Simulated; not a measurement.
# DyTe2As3: a trial structure relaxed

Aim: relax a trial structure of DyTe2As3 and see where it ends.

Method: DFT PBE, scalar-relativistic, plane waves, PAW; 4f electrons in the core of a trivalent norm-conserving potential.

### Step 1. Starting point

Symmetry: P6/mmm, No. 191, hexagonal system. Conventional cell: a = 4.766 Å, b = 4.766 Å, c = 9.016 Å, α = 90.00°, β = 90.00°, γ = 120.00°. Dy (site symmetry 6/mmm) has 2 Te at 3.20 Å as nearest neighbours. Te (site symmetry 6mm) has 1 Te at 2.62 Å and 6 As at 2.72 Å and 1 Dy at 3.20 Å as nearest neighbours. Around As (site symmetry mmm) lie 4 As at 2.38 Å and 4 Te at 2.72 Å.

Structure file:

```
CELL_PARAMETERS angstrom
4.76573 0.00000 0.00000
-2.38287 4.12724 0.00000
0.00000 0.00000 9.01603
ATOMIC_POSITIONS crystal
Dy 0.00000 0.00000 0.00000
Te 0.00000 0.00000 0.64531
Te 0.00000 0.00000 0.35469
As 0.50000 0.00000 0.50000
As 0.00000 0.50000 0.50000
As 0.50000 0.50000 0.50000
```

A structure generator made this guess: random cell by space group and Wyckoff sites (P6/mmm, No. 191). Lengths come from tabulated atomic sizes and are only a guess.

### Step 2. The guess as it stands, on a coarse mesh

input.yaml

```yaml
crystal:
  lattice:
    - [4.76573201, 0.0, 0.0]
    - [-2.382866, 4.12724499, 0.0]
    - [0.0, 0.0, 9.01602861]
  atoms:
    - { symbol: Dy, position: [0.0, 0.0, 0.0] }
    - { symbol: Te, position: [0.0, 0.0, 0.64531199] }
    - { symbol: Te, position: [0.0, 0.0, 0.35468801] }
    - { symbol: As, position: [0.5, 0.0, 0.5] }
    - { symbol: As, position: [0.0, 0.5, 0.5] }
    - { symbol: As, position: [0.5, 0.5, 0.5] }
basis:
  ecutwfc: 630
kpoints:
  mp_grid: { grid: [6, 6, 2] }
hamiltonian:
  xc: pbe
  pseudopotentials:
    kind: paw
    paw: { Dy: "pseudopotentials/pbe/nc/lanthanide_3plus/Dy.nc.paw" }
scf:
  occupations: { method: gaussian, width: 0.1 }
  lower_state_search: "off"
output:
  forces: true
  stress: true
  eigenvalues: true
```

Command:

```bash
dft run input.yaml --threads 1 --pin off --max-ram 2560MiB --backend cpu --events-out ev --progress --plain --runs-dir out
```

The program printed, cut to the lines that bear on the results:

```text
[...]
SCF converged after 16 iterations
Free energy (F): -29698.729252 eV
[...]
E sigma→0 (E₀):  -29698.710282 eV
Entropy (-TS):   -0.037940 eV (-6.323 meV/atom)
Fermi energy:    9.458006 eV
[...]
--- Forces (eV/Å), atoms counted from 1 ---
  atom   1  Dy     0.00000000     0.00000000     0.00000000
  atom   2  Te     0.00000000    -0.00000000     8.53507029
  atom   3  Te     0.00000000     0.00000000    -8.53507029
  atom   4  As    -0.00000000     0.00000000     0.00000000
  atom   5  As     0.00000000     0.00000000     0.00000000
  atom   6  As     0.00000000    -0.00000000     0.00000000
[...]
--- Stress (GPa, compression-positive) ---
       32.240053       0.000000      -0.000000
        0.000000      32.240053      -0.000000
       -0.000000      -0.000000      16.813898
  P = ⅓ Tr σ = 27.0980 GPa (270.980 kbar)
--- Band table (eV; the first three rows and the last of 14) ---
[...]
```

It took 20 s on 1 thread of Arm Neoverse V2, shared host; peak memory 0.56 GiB.

Read-out: pressure 27.1 GPa, largest force 8.54 eV/Å, gap on this mesh none (metal). A guess like this is first relaxed loosely on the coarse mesh.

(Continued in part 2 of 4.)
